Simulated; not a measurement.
# CH5FOSi: molecular dynamics, part 2 of 2

The plan is to follow the molecule's vibrations and see whether its bonds hold. The start is relaxed first. Runs: 150 steps of 0.5 fs at constant energy, with velocities drawn for 2000 K; 40 steps of 3 fs under a Nosé-Hoover thermostat at 500 K. SMILES of the start: CO[SiH2]F.

RKS PBE-D4/def2-SVP.

## (6) Frames from the trajectory

Positions (Å) and forces (eV/Å):

```xyz
9
time_fs=9.5 T=866 dE=1.0312
Si    0.097   -0.056    0.048    1.204    3.267   -2.068
F     0.291    0.337    1.569    0.490   -0.151    2.321
H     1.334   -0.078   -0.804    0.226   -0.084    0.316
H    -0.464    1.373   -0.314   -0.645   -1.210   -0.302
O    -0.379   -1.554   -0.183   -2.577   -3.570    0.330
C    -1.545   -2.407    0.296   -0.611    5.205   -1.862
H    -1.511   -2.487    1.354    0.167   -0.321    1.603
H    -2.516   -1.753    0.009    1.587   -1.642    0.550
H    -1.535   -3.331   -0.216    0.160   -1.494   -0.887
9
time_fs=19.0 T=1046 dE=0.8694
Si    0.165    0.002    0.021   -0.422   -1.851   -0.045
F     0.281    0.346    1.622    0.076   -0.214   -0.140
H     1.478   -0.356   -0.628   -0.082    0.342    0.205
H    -0.389    1.323   -0.512   -0.276   -0.664   -0.107
O    -0.553   -1.585   -0.200    1.660    3.376   -0.514
C    -1.486   -2.433    0.295   -3.876    1.056   -0.688
H    -1.402   -2.651    1.332    0.039    0.156    1.925
H    -2.696   -2.201    0.050    2.657   -0.086    0.563
H    -1.329   -3.366   -0.162    0.224   -2.115   -1.200
9
time_fs=28.0 T=1327 dE=0.6100
Si    0.219    0.009   -0.008   -1.587   -3.286    2.155
F     0.276    0.346    1.673   -0.182    0.009   -2.047
H     1.622   -0.389   -0.340    0.036    0.476   -0.264
H    -0.576    0.978   -0.812    0.298    0.416    0.098
O    -0.668   -1.490   -0.233    0.843    1.590    0.036
C    -1.475   -2.524    0.312   -0.259    0.826    0.261
H    -1.333   -2.615    1.427   -0.074   -0.012   -0.425
H    -2.600   -2.338    0.126    1.099   -0.185    0.087
H    -1.176   -3.492   -0.161   -0.176    0.167    0.098
9
time_fs=37.5 T=931 dE=0.9710
Si    0.239   -0.064    0.017   -0.191    1.207    0.181
F     0.263    0.345    1.646   -0.393   -0.065   -1.079
H     1.739   -0.093   -0.213   -0.275   -0.320   -0.204
H    -0.532    0.836   -1.041    0.929   -0.019    1.113
O    -0.750   -1.322   -0.267   -1.610   -3.538    0.765
C    -1.431   -2.575    0.343    4.405    0.842    0.541
H    -1.270   -2.566    1.488   -0.053   -0.173   -1.425
H    -2.439   -2.458    0.138   -2.743    0.418   -0.571
H    -1.083   -3.578   -0.149   -0.068    1.647    0.679
9
time_fs=47.0 T=1078 dE=0.8424
Si    0.255   -0.126    0.058    0.237   -0.025   -1.171
F     0.232    0.343    1.578   -0.285    0.128    1.763
H     1.728   -0.076   -0.248    0.156   -1.175    0.032
H    -0.111    0.986   -0.772   -0.894    0.867   -0.746
O    -0.890   -1.301   -0.263    0.982    1.196   -0.055
C    -1.317   -2.473    0.330    5.119   -2.247    1.481
H    -1.138   -2.579    1.485   -0.118    0.409   -1.494
H    -2.306   -2.570    0.158   -4.213   -0.544   -0.689
H    -0.758   -3.406   -0.168   -0.984    1.392    0.878
9
time_fs=56.0 T=1662 dE=0.3069
Si    0.272   -0.164    0.055   -0.267    0.548   -1.634
F     0.193    0.344    1.575    0.195   -0.169    1.414
H     1.661   -0.800   -0.254   -0.787    0.324    0.255
H    -0.022    1.214   -0.623    0.230   -1.187   -0.152
O    -0.989   -1.235   -0.268    0.583    2.203   -0.792
C    -1.200   -2.446    0.333    0.031   -1.837    0.762
H    -0.980   -2.380    1.437   -0.151   -0.368   -0.336
H    -2.273   -2.789    0.211    0.612    0.282    0.012
H    -0.529   -3.234   -0.140   -0.445    0.203    0.470
9
time_fs=65.5 T=1016 dE=0.8946
Si    0.283   -0.201    0.021   -0.758    0.171    1.615
F     0.160    0.337    1.624    0.560   -0.405   -1.279
H     1.206   -1.381   -0.087    1.057    0.737    0.046
H     0.148    1.038   -0.813    0.527   -0.203   -0.072
O    -1.069   -1.078   -0.304   -1.087   -3.029    0.788
C    -1.072   -2.486    0.374   -3.857    2.067   -1.582
H    -0.885   -2.363    1.423    0.097    0.219    1.251
H    -2.189   -2.944    0.234    2.385    1.088    0.212
H    -0.363   -3.179   -0.020    1.075   -0.645   -0.980
9
time_fs=75.0 T=1049 dE=0.8678
Si    0.276   -0.241    0.026   -0.355   -0.770    1.500
F     0.150    0.315    1.625    0.231   -0.019   -1.639
H     1.357   -1.315    0.122   -0.090    0.468   -0.127
H     0.611    0.737   -1.038   -0.213    0.476    0.156
O    -1.186   -1.055   -0.302    1.649   -1.014    1.041
C    -0.968   -2.392    0.371   -5.946    0.686   -2.267
H    -0.834   -2.333    1.415    0.262    0.401    1.998
H    -2.044   -2.979    0.173    2.637    1.146    0.518
H    -0.187   -2.908   -0.085    1.825   -1.374   -1.179
```

Reading of run 1. The temperature starts at 2000 K and averages 1200 K in the second half, where it ranges from 745 to 1674 K; a mean near half the start is what vibrations about a minimum give, since they share energy equally between motion and strain. The total energy strays from its start by at most 1.03 meV/atom, 0.9 % of the mean kinetic energy, so a step of 0.5 fs is short enough over this time. No bond forms or breaks.

## (7) Run 2

40 steps of 3 fs under a Nosé-Hoover thermostat at 500 K, starting from the last frame of an earlier run, with new velocities.

File input.yaml:

```yaml
crystal:
  periodic: [false, false, false]
  atoms:
    - { symbol: Si, position_ang: [0.276242, -0.240898, 0.026132] }
    - { symbol: F, position_ang: [0.150167, 0.314621, 1.624548] }
    - { symbol: H, position_ang: [1.356807, -1.314939, 0.122091] }
    - { symbol: H, position_ang: [0.610971, 0.737431, -1.038005] }
    - { symbol: O, position_ang: [-1.185996, -1.054608, -0.301607] }
    - { symbol: C, position_ang: [-0.967896, -2.391877, 0.370592] }
    - { symbol: H, position_ang: [-0.833771, -2.332807, 1.414479] }
    - { symbol: H, position_ang: [-2.044407, -2.979125, 0.172766] }
    - { symbol: H, position_ang: [-0.187184, -2.908044, -0.084459] }
basis:
  gaussian: { orbitals: def2-SVP }
hamiltonian:
  xc: pbe
  dispersion: d4
md:
  timestep: 3.0
  n_steps: 40
  ensemble: nvt_nose_hoover
  temperature: 500.0
  initial_velocities: maxwell_boltzmann
  seed: 982131
```

Launch:

```console
dft run input.yaml --threads 1 --pin off --max-ram 2048MiB --backend cpu --events-out ev --progress --plain --runs-dir out
```

Standard output, shortened:

```text
Warning: RAYON_NUM_THREADS=1 ignored (pool sized by the plan → 1); use --threads N
[...]
Functional definition: PBE
[...]
935 factors; their error is unknown
[...]
mean field -13743.78740059 eV, -505.0748710978 hartree, gradient 4.7e-5 eV, S^2 0.000000; 0 other end points of the search recorded, 0 dependent functions left out
[...]
reference -13743.78743217 eV, -505.0748722585 hartree; 21, 21 occupied and 64, 64 virtual orbitals, 935 factors
md step     0: t =     0.00 fs  T =   500.0 K  F+E_penalty+E_count = -13743.92999897 eV  E_kin = 0.452410 eV  conserved = -13743.47758897 eV  (25 SCF iters)
[...]
md step    10: t =    30.00 fs  T = 28512.0 K  F+E_penalty+E_count = -13732.92007242 eV  E_kin = 25.798243 eV  conserved = -13634.50082180 eV  (41 SCF iters, 59 dispersion substeps)
[...]
Total energy: -13733.61402373 eV, -504.7010063941 hartree
Atom 0 at     0.213296    -0.302784     0.135244 Å, force     0.187377     1.244358     0.095076 eV/Å
Atom 1 at     0.320074     0.506059     1.576870 Å, force    -0.122111    -0.527401    -0.613598 eV/Å
Atom 2 at     1.094291    -1.497594     0.147608 Å, force    -0.172355    -0.255545     0.142205 eV/Å
Atom 3 at     0.619962     0.642189    -0.972946 Å, force    -0.304873    -0.210747     0.201506 eV/Å
Atom 4 at    -1.462071    -0.756973    -0.075247 Å, force    -0.665952    -1.015359     1.835563 eV/Å
Atom 5 at    -2.297374    -1.103536     0.963375 Å, force     0.027711    -0.318615    -3.932473 eV/Å
Atom 6 at    -1.929355    -0.572884     1.802854 Å, force     1.049971     1.083113     2.271656 eV/Å
Atom 7 at    -6.126199   -11.138805    -4.930019 Å, force     0.000258     0.000146     0.000036 eV/Å
Atom 8 at    24.018668   -18.189792    -8.258290 Å, force    -0.000027     0.000051     0.000028 eV/Å
Dipole moment:    -0.493656     1.583706     0.640461 e Å
```

Run time: 92 s. Hardware: 1 thread of Arm Neoverse V2, shared host; peak memory 0.14 GiB.

## (8) Frames and traces

The trajectory, every 3 steps (energies from step 0):

| time (fs) | T (K) | potential energy change (meV/atom) | conserved energy change (meV/atom) |
| --- | --- | --- | --- |
| 0.0 | 500 | 0.0 | 0.00 |
| 9.0 | 1318 | 249.3 | 331.80 |
| 18.0 | 90284 | 904.1 | 10803.21 |
| 27.0 | 37795 | 1238.9 | 12138.84 |
| 36.0 | 19379 | 1451.0 | 12734.19 |
| 45.0 | 8067 | 1546.4 | 12705.19 |
| 54.0 | 4133 | 1566.1 | 12708.73 |
| 63.0 | 2448 | 1566.2 | 12707.39 |
| 72.0 | 1610 | 1555.3 | 12703.60 |
| 81.0 | 1001 | 1568.0 | 12708.62 |
| 90.0 | 857 | 1545.4 | 12710.15 |
| 99.0 | 1219 | 1470.5 | 12709.97 |
| 108.0 | 1158 | 1229.9 | 12532.43 |
| 117.0 | 734 | 1166.2 | 12456.06 |
| 120.0 | 634 | 1146.2 | 12433.54 |

time (fs), T (K) and a bar:
```
      0.0        500 
      6.0        952 
      9.0       1318 
     15.0      20308 ########
     21.0      72914 ##############################
     27.0      37795 ###############
     30.0      28512 ############
     36.0      19379 ########
     42.0      10532 ####
     48.0       5886 ##
     51.0       5131 ##
     57.0       3074 #
     63.0       2448 #
     69.0       1548 
     72.0       1610 
     78.0       1033 
     84.0       1089 
     90.0        857 
     93.0       1057 
     99.0       1219 
    105.0       2932 #
    111.0       1040 
    114.0        589 
    120.0        634
```

Bonds that form or break, judged by distance (formed within 1.15 times the sum of covalent radii and held on average over 12 fs, broken when stretched by half; pairs already stretched at the start don't count as bonds):

| time (fs) | bond | event |
| --- | --- | --- |
| 18.0 | C6–H9 | breaks |
| 21.0 | C6–H8 | breaks |
| 36.0 | C6–H7 | breaks |

On run 2: The temperature runs away to 90284 K: the integration has become unstable, and nothing after that is physical.

## (9) Results

What follows sums up all 2 parts.

| quantity | value |
| --- | --- |
| relaxation of the start | 12 moves, 0.180 eV lower |
| run 1: length | 150 steps of 0.5 fs |
| run 1: temperature, first and last step | 2000 and 1049 K |
| run 1: temperature, second half | mean 1200 K, from 745 to 1674 K |
| run 1: potential energy, second half | +81 meV/atom from this run's first step |
| run 1: largest change of the total energy | 1.03 meV/atom |
| run 1: bonds formed or broken | 0 |
| run 2: length | 40 steps of 3 fs |
| run 2: temperature, first and last step | 500 and 634 K |
| run 2: temperature, second half | mean 1369 K, from 589 to 2932 K |
| run 2: potential energy, second half | +1440 meV/atom from this run's first step |
| run 2: largest change of the conserved energy | 12734.19 meV/atom |
| run 2: bonds formed or broken | 3 |

In words: Mean temperatures of the second halves: 1200 K, none that means anything (unstable run). Bonds changed in run 2 (an artefact of the unstable or too long step). 120 fs on 9 atoms is far too short and small for converged averages. The nuclei move classically, without zero-point motion, which matters most for hydrogen.
